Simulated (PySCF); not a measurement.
# SrLi⁻: changing the method, part 2 of 3

PySCF 2.14.0; each run moves one setting of the base script, with the edits that it forces. The steps go on from the part before.

## Step 6: Population analysis

Edit 4 changes step after the SCF: mp2 → analyze.

The input, input.py:

```python
from pyscf import gto, scf

mol = gto.M(
    atom='Sr 0 0 0; Li 0 0 3.095',
    basis='cc-pvdz-dk',
    charge=-1,
    spin=0,
    symmetry=True,
    verbose=4,
)
mf = scf.RHF(mol)
mf = mf.sfx2c1e()
mf.kernel()
mf.analyze()
print('orbital energies (hartree):', mf.mo_energy[..., max(0, mol.nelec[1]-3):mol.nelec[0]+3].round(4))
```

Command:

```console
python input.py
```

The program printed:

```text
[... 52 set-up lines left out, the same as in an earlier log ...]
init E= -3184.75008862133
HOMO (A1) = -0.050462932766014  LUMO (E1y) = 0.0117841078183279  gap/eV = 1.69383
cycle= 1 E= -3184.67265498513  delta_E= 0.0774  |g|= 0.0646  |ddm|= 1.25
HOMO (A1) = 0.00765430638844156  LUMO (E1y) = 0.136981902796485  gap/eV = 3.51918
cycle= 2 E= -3184.6817568237  delta_E= -0.0091  |g|= 0.0275  |ddm|= 0.951
HOMO (A1) = -0.00249488525414776  LUMO (E1y) = 0.131691276747276  gap/eV = 3.65139
cycle= 3 E= -3184.6829592693  delta_E= -0.0012  |g|= 0.0112  |ddm|= 0.365
HOMO (A1) = -0.0055071114566756  LUMO (E1y) = 0.129672606275675  gap/eV = 3.67843
cycle= 4 E= -3184.68333294471  delta_E= -0.000374  |g|= 0.00415  |ddm|= 0.25
HOMO (A1) = -0.0053229230022046  LUMO (E1y) = 0.129834474989542  gap/eV = 3.67782
cycle= 5 E= -3184.68340253264  delta_E= -6.96e-05  |g|= 0.00122  |ddm|= 0.143
HOMO (A1) = -0.00529048562637791  LUMO (E1y) = 0.130038098637845  gap/eV = 3.68248
cycle= 6 E= -3184.68340977376  delta_E= -7.24e-06  |g|= 0.000304  |ddm|= 0.0717
HOMO (A1) = -0.00533090256059299  LUMO (E1y) = 0.13003437291281  gap/eV = 3.68348
cycle= 7 E= -3184.68341021832  delta_E= -4.45e-07  |g|= 8.05e-05  |ddm|= 0.0221
HOMO (A1) = -0.00533961858422849  LUMO (E1y) = 0.130044078014409  gap/eV = 3.68398
cycle= 8 E= -3184.68341024328  delta_E= -2.5e-08  |g|= 2.78e-05  |ddm|= 0.00362
HOMO (A1) = -0.00534599184784068  LUMO (E1y) = 0.130043602518715  gap/eV = 3.68414
cycle= 9 E= -3184.68341024591  delta_E= -2.63e-09  |g|= 5.65e-06  |ddm|= 0.000553
HOMO (A1) = -0.00534601615040153  LUMO (E1y) = 0.13004433621706  gap/eV = 3.68416
cycle= 10 E= -3184.68341024601  delta_E= -9.91e-11  |g|= 1.16e-06  |ddm|= 0.000349
HOMO (A1) = -0.00534604130288974  LUMO (E1y) = 0.130044331214206  gap/eV = 3.68416
Extra cycle  E= -3184.68341024601  delta_E=    0  |g|= 5.03e-07  |ddm|= 5.14e-05
converged SCF energy = -3184.68341024601
**** SCF Summaries ****
Total Energy =                       -3184.683410246007043
Nuclear Repulsion Energy =              19.491503083967689
One-electron Energy =                -4451.238724707779511
Two-electron Energy =                 1247.063811377804768
Two-electron Coulomb Energy =         1352.991941639989591
DFT Exchange-Correlation Energy =     -105.928130262184823
HOMO-LUMO gap [eV] =                     3.684159689954282
Wave-function symmetry id = 0
occupancy for each irrep:     A1  E1x  E1y  E2x  E2y
                              11    4    4    1    1
**** MO energy ****
MO #1 (A1 #1), energy= -595.047939077347 occ= 2
MO #2 (A1 #2), energy= -82.9530562925635 occ= 2
MO #3 (E1x #1), energy= -73.4961124940996 occ= 2
MO #4 (E1y #1), energy= -73.4961124940996 occ= 2
MO #5 (A1 #3), energy= -73.4959418979854 occ= 2
MO #6 (A1 #4), energy= -13.8112689684685 occ= 2
MO #7 (E1x #2), energy= -10.6598406550601 occ= 2
MO #8 (E1y #2), energy= -10.6598406550601 occ= 2
MO #9 (A1 #5), energy= -10.6588646436364 occ= 2
MO #10 (E2x #1), energy= -5.44331240730249 occ= 2
MO #11 (E2y #1), energy= -5.44331240730249 occ= 2
MO #12 (E1x #3), energy= -5.44227014245549 occ= 2
MO #13 (E1y #3), energy= -5.44227014245549 occ= 2
MO #14 (A1 #6), energy= -5.44204349378568 occ= 2
MO #15 (A1 #7), energy= -2.28860050567255 occ= 2
MO #16 (A1 #8), energy= -1.81052988993503 occ= 2
MO #17 (E1x #4), energy= -0.959093000130951 occ= 2
MO #18 (E1y #4), energy= -0.959093000130951 occ= 2
MO #19 (A1 #9), energy= -0.957341365297201 occ= 2
MO #20 (A1 #10), energy= -0.0833625819344463 occ= 2
MO #21 (A1 #11), energy= -0.00534604130288974 occ= 2
MO #22 (E1x #5), energy= 0.130044331214206 occ= 0
MO #23 (E1y #5), energy= 0.130044331214206 occ= 0
MO #24 (A1 #12), energy= 0.13398014766529 occ= 0
MO #25 (E1x #6), energy= 0.163044033964809 occ= 0
MO #26 (E1y #6), energy= 0.163044033964809 occ= 0
MO #27 (A1 #13), energy= 0.182779136857102 occ= 0
MO #28 (E2x #2), energy= 0.187293198612181 occ= 0
MO #29 (E2y #2), energy= 0.187293198612181 occ= 0
MO #30 (E1x #7), energy= 0.205018644824181 occ= 0
MO #31 (E1y #7), energy= 0.205018644824181 occ= 0
MO #32 (A1 #14), energy= 0.217423585757302 occ= 0
MO #33 (A1 #15), energy= 0.232913475725433 occ= 0
MO #34 (A1 #16), energy= 0.299497955320262 occ= 0
MO #35 (E1x #8), energy= 0.301356599905993 occ= 0
MO #36 (E1y #8), energy= 0.301356599905993 occ= 0
MO #37 (E2x #3), energy= 0.304441580592504 occ= 0
MO #38 (E2y #3), energy= 0.304441580592504 occ= 0
MO #39 (E1x #9), energy= 0.331344839272969 occ= 0
MO #40 (E1y #9), energy= 0.331344839272969 occ= 0
MO #41 (A1 #17), energy= 0.33664528157389 occ= 0
MO #42 (E1x #10), energy= 0.393520910547713 occ= 0
MO #43 (E1y #10), energy= 0.393520910547713 occ= 0
MO #44 (A1 #18), energy= 0.414819598824511 occ= 0
MO #45 (E2x #4), energy= 0.514241841750824 occ= 0
MO #46 (E2y #4), energy= 0.514241841750824 occ= 0
MO #47 (A1 #19), energy= 0.521938757305556 occ= 0
MO #48 (E1x #11), energy= 0.575689505768917 occ= 0
MO #49 (E1y #11), energy= 0.575689505768917 occ= 0
MO #50 (A1 #20), energy= 0.72883378698726 occ= 0
 ** Mulliken pop on meta-lowdin orthogonal AOs  **
 ** Mulliken pop  **
pop of  0 Sr 1s           2.00000
pop of  0 Sr 2s           2.00000
pop of  0 Sr 3s           2.00000
pop of  0 Sr 4s           1.99999
pop of  0 Sr 5s           1.90224
pop of  0 Sr 6s           0.07864
pop of  0 Sr 2px          2.00000
pop of  0 Sr 2py          2.00000
pop of  0 Sr 2pz          2.00000
pop of  0 Sr 3px          2.00000
pop of  0 Sr 3py          2.00000
pop of  0 Sr 3pz          2.00000
pop of  0 Sr 4px          1.99994
pop of  0 Sr 4py          1.99994
pop of  0 Sr 4pz          1.99993
pop of  0 Sr 5px          0.00002
pop of  0 Sr 5py          0.00002
pop of  0 Sr 5pz          0.09350
pop of  0 Sr 6px          0.00001
pop of  0 Sr 6py          0.00001
pop of  0 Sr 6pz          0.00662
pop of  0 Sr 3dxy         2.00000
pop of  0 Sr 3dyz         2.00000
pop of  0 Sr 3dz^2        2.00000
pop of  0 Sr 3dxz         2.00000
pop of  0 Sr 3dx2-y2      2.00000
pop of  0 Sr 4dxy         0.00000
pop of  0 Sr 4dyz         0.00002
pop of  0 Sr 4dz^2        0.01622
pop of  0 Sr 4dxz         0.00002
pop of  0 Sr 4dx2-y2      0.00000
pop of  0 Sr 5dxy         0.00000
pop of  0 Sr 5dyz         0.00000
pop of  0 Sr 5dz^2        0.00240
pop of  0 Sr 5dxz         0.00000
pop of  0 Sr 5dx2-y2      0.00000
pop of  1 Li 1s           1.99998
pop of  1 Li 2s           1.81701
pop of  1 Li 3s           0.02460
pop of  1 Li 2px          0.00000
pop of  1 Li 2py          0.00000
pop of  1 Li 2pz          0.01353
pop of  1 Li 3px          0.00000
pop of  1 Li 3py          0.00000
pop of  1 Li 3pz          0.04090
pop of  1 Li 3dxy         0.00000
pop of  1 Li 3dyz         0.00000
pop of  1 Li 3dz^2        0.00446
pop of  1 Li 3dxz         0.00000
pop of  1 Li 3dx2-y2      0.00000
 ** Mulliken atomic charges  **
charge of    0Sr =     -0.09951
charge of    1Li =     -0.90049
Dipole moment(X, Y, Z, Debye):  0.00000, -0.00000, -4.29939
orbital energies (hartree): [-0.9573 -0.0834 -0.0053  0.13    0.13    0.134 ]
```

Run time: 1.6 s. Hardware: 1 thread, shared host.

Result: E(SCF) = -3184.683410 Eh (no change), 10 cycles.

## Step 7: Bhandhlyp (RKS)

Edit 5 changes functional: none (Hartree–Fock) → bhandhlyp; SCF type: RHF → RKS; step after the SCF: mp2 → analyze.

The input, input.py:

```python
from pyscf import gto, dft

mol = gto.M(
    atom='Sr 0 0 0; Li 0 0 3.095',
    basis='cc-pvdz-dk',
    charge=-1,
    spin=0,
    symmetry=True,
    verbose=4,
)
mf = dft.RKS(mol, xc='bhandhlyp')
mf = mf.sfx2c1e()
mf.kernel()
mf.analyze()
print('orbital energies (hartree):', mf.mo_energy[..., max(0, mol.nelec[1]-3):mol.nelec[0]+3].round(4))
```

Command:

```console
python input.py
```

The program printed:

```text
[... 46 set-up lines left out, the same as in an earlier log ...]
XC functionals = bhandhlyp
    A. D. Becke.,  J. Chem. Phys. 98, 1372 (1993)
    Defined through Gaussian implementation.
[... 18 set-up lines left out, the same as in an earlier log ...]
init E= -3186.7393333013
HOMO (A1) = -0.0806859463242147  LUMO (E1y) = -0.0361680251373105  gap/eV = 1.21139
cycle= 1 E= -3186.68370806266  delta_E= 0.0556  |g|= 0.0773  |ddm|= 1.41
HOMO (A1) = 0.0318985862115576  LUMO (E1y) = 0.10748005213079  gap/eV = 2.05668
cycle= 2 E= -3186.69407446326  delta_E= -0.0104  |g|= 0.0459  |ddm|= 1.73
HOMO (A1) = 0.0174356486392024  LUMO (E1y) = 0.0980947203361758  gap/eV = 2.19485
cycle= 3 E= -3186.6953662745  delta_E= -0.00129  |g|= 0.0068  |ddm|= 0.261
HOMO (A1) = 0.0127008399434945  LUMO (E1y) = 0.0945491147749226  gap/eV = 2.22721
cycle= 4 E= -3186.69543373171  delta_E= -6.75e-05  |g|= 0.00202  |ddm|= 0.119
HOMO (A1) = 0.012498107913185  LUMO (E1y) = 0.0944743850661253  gap/eV = 2.23069
cycle= 5 E= -3186.69544441204  delta_E= -1.07e-05  |g|= 0.000568  |ddm|= 0.059
HOMO (A1) = 0.0125065987931199  LUMO (E1y) = 0.094516297306008  gap/eV = 2.23160
cycle= 6 E= -3186.69544539682  delta_E= -9.85e-07  |g|= 0.00015  |ddm|= 0.0146
HOMO (A1) = 0.0125167902821415  LUMO (E1y) = 0.0945507139112421  gap/eV = 2.23226
cycle= 7 E= -3186.69544549623  delta_E= -9.94e-08  |g|= 4.19e-05  |ddm|= 0.00348
HOMO (A1) = 0.0125053122319693  LUMO (E1y) = 0.0945467160882987  gap/eV = 2.23246
cycle= 8 E= -3186.69544550469  delta_E= -8.46e-09  |g|= 1.22e-05  |ddm|= 0.00123
HOMO (A1) = 0.0125056468417962  LUMO (E1y) = 0.0945491075299063  gap/eV = 2.23252
cycle= 9 E= -3186.69544550515  delta_E= -4.62e-10  |g|= 2.71e-06  |ddm|= 0.000566
HOMO (A1) = 0.0125058507750253  LUMO (E1y) = 0.094549496793041  gap/eV = 2.23252
Extra cycle  E= -3186.69544550518  delta_E= -2.36e-11  |g|= 1.04e-06  |ddm|= 0.000139
converged SCF energy = -3186.69544550518
**** SCF Summaries ****
Total Energy =                       -3186.695445505175485
Nuclear Repulsion Energy =              19.491503083967689
One-electron Energy =                -4451.900261707201025
Two-electron Energy =                 1245.713313118058068
Two-electron Coulomb Energy =         1353.655276576281949
DFT Exchange-Correlation Energy =     -107.941963458223967
HOMO-LUMO gap [eV] =                     2.232521322284462
Wave-function symmetry id = 0
occupancy for each irrep:     A1  E1x  E1y  E2x  E2y
                              11    4    4    1    1
**** MO energy ****
MO #1 (A1 #1), energy= -589.978740146254 occ= 2
MO #2 (A1 #2), energy= -81.0357296841655 occ= 2
MO #3 (E1x #1), energy= -71.9062709554989 occ= 2
MO #4 (E1y #1), energy= -71.9062709554989 occ= 2
MO #5 (A1 #3), energy= -71.90592074575 occ= 2
MO #6 (A1 #4), energy= -12.9677811150037 occ= 2
MO #7 (E1x #2), energy= -9.97229142817807 occ= 2
MO #8 (E1y #2), energy= -9.97229142817807 occ= 2
MO #9 (A1 #5), energy= -9.97089731515284 occ= 2
MO #10 (E2x #1), energy= -5.01431459656146 occ= 2
MO #11 (E2y #1), energy= -5.01431459656146 occ= 2
MO #12 (E1x #3), energy= -5.01314605317416 occ= 2
MO #13 (E1y #3), energy= -5.01314605317416 occ= 2
MO #14 (A1 #6), energy= -5.01278784670177 occ= 2
MO #15 (A1 #7), energy= -2.00928408307259 occ= 2
MO #16 (A1 #8), energy= -1.59771164041887 occ= 2
MO #17 (E1x #4), energy= -0.839274806302558 occ= 2
MO #18 (E1y #4), energy= -0.839274806302558 occ= 2
MO #19 (A1 #9), energy= -0.83646414084974 occ= 2
MO #20 (A1 #10), energy= -0.053742421538585 occ= 2
MO #21 (A1 #11), energy= 0.0125058507750253 occ= 2
MO #22 (E1x #5), energy= 0.094549496793041 occ= 0
MO #23 (E1y #5), energy= 0.094549496793041 occ= 0
MO #24 (A1 #12), energy= 0.102568492485553 occ= 0
MO #25 (E1x #6), energy= 0.121732186161929 occ= 0
MO #26 (E1y #6), energy= 0.121732186161929 occ= 0
MO #27 (A1 #13), energy= 0.132806538277186 occ= 0
MO #28 (E2x #2), energy= 0.138753255644685 occ= 0
MO #29 (E2y #2), energy= 0.138753255644685 occ= 0
MO #30 (E1x #7), energy= 0.157068197951451 occ= 0
MO #31 (E1y #7), energy= 0.157068197951451 occ= 0
MO #32 (A1 #14), energy= 0.172095272903999 occ= 0
MO #33 (A1 #15), energy= 0.182699814214072 occ= 0
MO #34 (E2x #3), energy= 0.220262765290227 occ= 0
MO #35 (E2y #3), energy= 0.220262765290227 occ= 0
MO #36 (A1 #16), energy= 0.223836770067776 occ= 0
MO #37 (E1x #8), energy= 0.230214460887762 occ= 0
MO #38 (E1y #8), energy= 0.230214460887762 occ= 0
MO #39 (E1x #9), energy= 0.252722054905301 occ= 0
MO #40 (E1y #9), energy= 0.252722054905301 occ= 0
MO #41 (A1 #17), energy= 0.284275628323398 occ= 0
MO #42 (E1x #10), energy= 0.324826760284481 occ= 0
MO #43 (E1y #10), energy= 0.324826760284481 occ= 0
MO #44 (A1 #18), energy= 0.342657548370982 occ= 0
MO #45 (E2x #4), energy= 0.442793545570726 occ= 0
MO #46 (E2y #4), energy= 0.442793545570726 occ= 0
MO #47 (A1 #19), energy= 0.444752131477717 occ= 0
MO #48 (E1x #11), energy= 0.49690539407547 occ= 0
MO #49 (E1y #11), energy= 0.49690539407547 occ= 0
MO #50 (A1 #20), energy= 0.63103984070563 occ= 0
 ** Mulliken pop on meta-lowdin orthogonal AOs  **
 ** Mulliken pop  **
pop of  0 Sr 1s           2.00000
pop of  0 Sr 2s           2.00000
pop of  0 Sr 3s           2.00000
pop of  0 Sr 4s           1.99998
pop of  0 Sr 5s           1.94455
pop of  0 Sr 6s           0.05149
pop of  0 Sr 2px          2.00000
pop of  0 Sr 2py          2.00000
pop of  0 Sr 2pz          2.00000
pop of  0 Sr 3px          2.00000
pop of  0 Sr 3py          2.00000
pop of  0 Sr 3pz          2.00000
pop of  0 Sr 4px          1.99991
pop of  0 Sr 4py          1.99991
pop of  0 Sr 4pz          1.99989
pop of  0 Sr 5px          0.00003
pop of  0 Sr 5py          0.00003
pop of  0 Sr 5pz          0.08054
pop of  0 Sr 6px          0.00004
pop of  0 Sr 6py          0.00004
pop of  0 Sr 6pz          0.00398
pop of  0 Sr 3dxy         1.99999
pop of  0 Sr 3dyz         1.99999
pop of  0 Sr 3dz^2        1.99999
pop of  0 Sr 3dxz         1.99999
pop of  0 Sr 3dx2-y2      1.99999
pop of  0 Sr 4dxy         0.00001
pop of  0 Sr 4dyz         0.00002
pop of  0 Sr 4dz^2        0.02806
pop of  0 Sr 4dxz         0.00002
pop of  0 Sr 4dx2-y2      0.00001
pop of  0 Sr 5dxy         0.00000
pop of  0 Sr 5dyz         0.00000
pop of  0 Sr 5dz^2        0.00145
pop of  0 Sr 5dxz         0.00000
pop of  0 Sr 5dx2-y2      0.00000
pop of  1 Li 1s           1.99987
pop of  1 Li 2s           1.81152
pop of  1 Li 3s           0.02268
pop of  1 Li 2px          0.00001
pop of  1 Li 2py          0.00001
pop of  1 Li 2pz          0.01127
pop of  1 Li 3px          0.00000
pop of  1 Li 3py          0.00000
pop of  1 Li 3pz          0.03896
pop of  1 Li 3dxy         0.00000
pop of  1 Li 3dyz         0.00000
pop of  1 Li 3dz^2        0.00578
pop of  1 Li 3dxz         0.00000
pop of  1 Li 3dx2-y2      0.00000
 ** Mulliken atomic charges  **
charge of    0Sr =     -0.10990
charge of    1Li =     -0.89010
Dipole moment(X, Y, Z, Debye):  0.00000, -0.00000, -5.53830
orbital energies (hartree): [-0.8365 -0.0537  0.0125  0.0945  0.0945  0.1026]
```

Wall time 2.7 s (1 thread, shared host).

Result: E(SCF) = -3186.695446 Eh, 9 cycles.

[end of part 2 of 3]
